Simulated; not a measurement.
# Tl2Br3: a trial structure relaxed

Aim: relax Tl2Br3 from this start, A-type sesquioxide type (P-3m1, No. 164), and see where it ends.

Method: DFT PBE, scalar-relativistic, plane waves, PAW.

1 further run of the same task is left out (it didn't finish).

### Step 1. Starting point

The structure is trigonal, space group P-3m1 (No. 164). Conventional cell: a = 4.744 Å, b = 4.744 Å, c = 7.381 Å, α = 90.00°, β = 90.00°, γ = 120.00°. Tl (site symmetry 3m) is surrounded by 7 Br at 2.86 to 3.28 Å. Br (site symmetry -3m) is surrounded by 6 Tl at 3.28 Å. Br (site symmetry 3m) is surrounded by 4 Tl at 2.86 to 2.95 Å.

Structure file:

```xyz
5
Lattice="4.7441 0.0000 0.0000 -2.3721 4.1085 0.0000 0.0000 0.0000 7.3811" Properties=species:S:1:pos:R:3 pbc="T T T"
Tl    0.0000    2.7390    1.8084
Tl    2.3721    1.3695    5.5727
Br    0.0000    0.0000    0.0000
Br    0.0000    2.7390    4.7608
Br    2.3721    1.3695    2.6203
```

### Step 2. A first look at the start

input.yaml

```yaml
crystal:
  lattice:
    - [4.7441384224, 0.0, 0.0]
    - [-2.3720692112, 4.1085443928, 0.0]
    - [0.0, 0.0, 7.3811087638]
  atoms:
    - { symbol: Tl, position: [0.3333333333, 0.6666666667, 0.245] }
    - { symbol: Tl, position: [0.6666666667, 0.3333333333, 0.755] }
    - { symbol: Br, position: [0.0, 0.0, 0.0] }
    - { symbol: Br, position: [0.3333333333, 0.6666666667, 0.645] }
    - { symbol: Br, position: [0.6666666667, 0.3333333333, 0.355] }
basis:
  ecutwfc: 420
kpoints:
  mp_grid: { grid: [6, 6, 4] }
hamiltonian:
  xc: pbe
scf:
  occupations: { method: gaussian, width: 0.1 }
  lower_state_search: "off"
output:
  forces: true
  stress: true
  eigenvalues: true
```

On the command line:

```sh
dft run input.yaml --threads 1 --pin off --max-ram 2560MiB --backend cpu --events-out ev --progress --plain --runs-dir out
```

Standard output, cut to the lines that bear on the results:

```text
[...]
SCF converged after 8 iterations
Free energy (F): -31240.016401 eV
[...]
E sigma→0 (E₀):  -31240.007615 eV
Entropy (-TS):   -0.017571 eV (-3.514 meV/atom)
Fermi energy:    6.036888 eV
[...]
--- Forces (eV/Å), atoms counted from 1 ---
  atom   1  Tl    -0.00000000     0.00000000    -1.23956521
  atom   2  Tl     0.00000000    -0.00000000     1.23956521
  atom   3  Br     0.00000000     0.00000000     0.00000000
  atom   4  Br     0.00000000     0.00000000     0.26020721
  atom   5  Br    -0.00000000    -0.00000000    -0.26020721
[...]
--- Stress (GPa, compression-positive) ---
        9.034257       0.000000       0.000000
        0.000000       9.034257       0.000000
        0.000000       0.000000       7.827048
  P = ⅓ Tr σ = 8.6319 GPa (86.319 kbar)
--- Band table (eV; the first three rows and the last of 24) ---
  k-point 0: bands = ["-9.3052", "-8.5872", "-8.0167", "-4.3815", "-4.3815", "-4.3660", "-4.3660", "-4.3429", "-4.2304", "-4.2304", "-4.2006", "-4.2006", "-4.0627", "0.5099", "2.2962", "2.8132", "2.9545", "2.9545", "3.8575", "3.8575", "4.0574", "4.0574", "4.4805", "6.0013", "9.9644", [...]
[...]
```


From the probe: pressure 8.6 GPa, largest force 1.24 eV/Å, gap on this mesh none (metal). Stress or forces are large, so a loose relaxation on a coarse mesh comes first.

(Continued in part 2 of 3.)
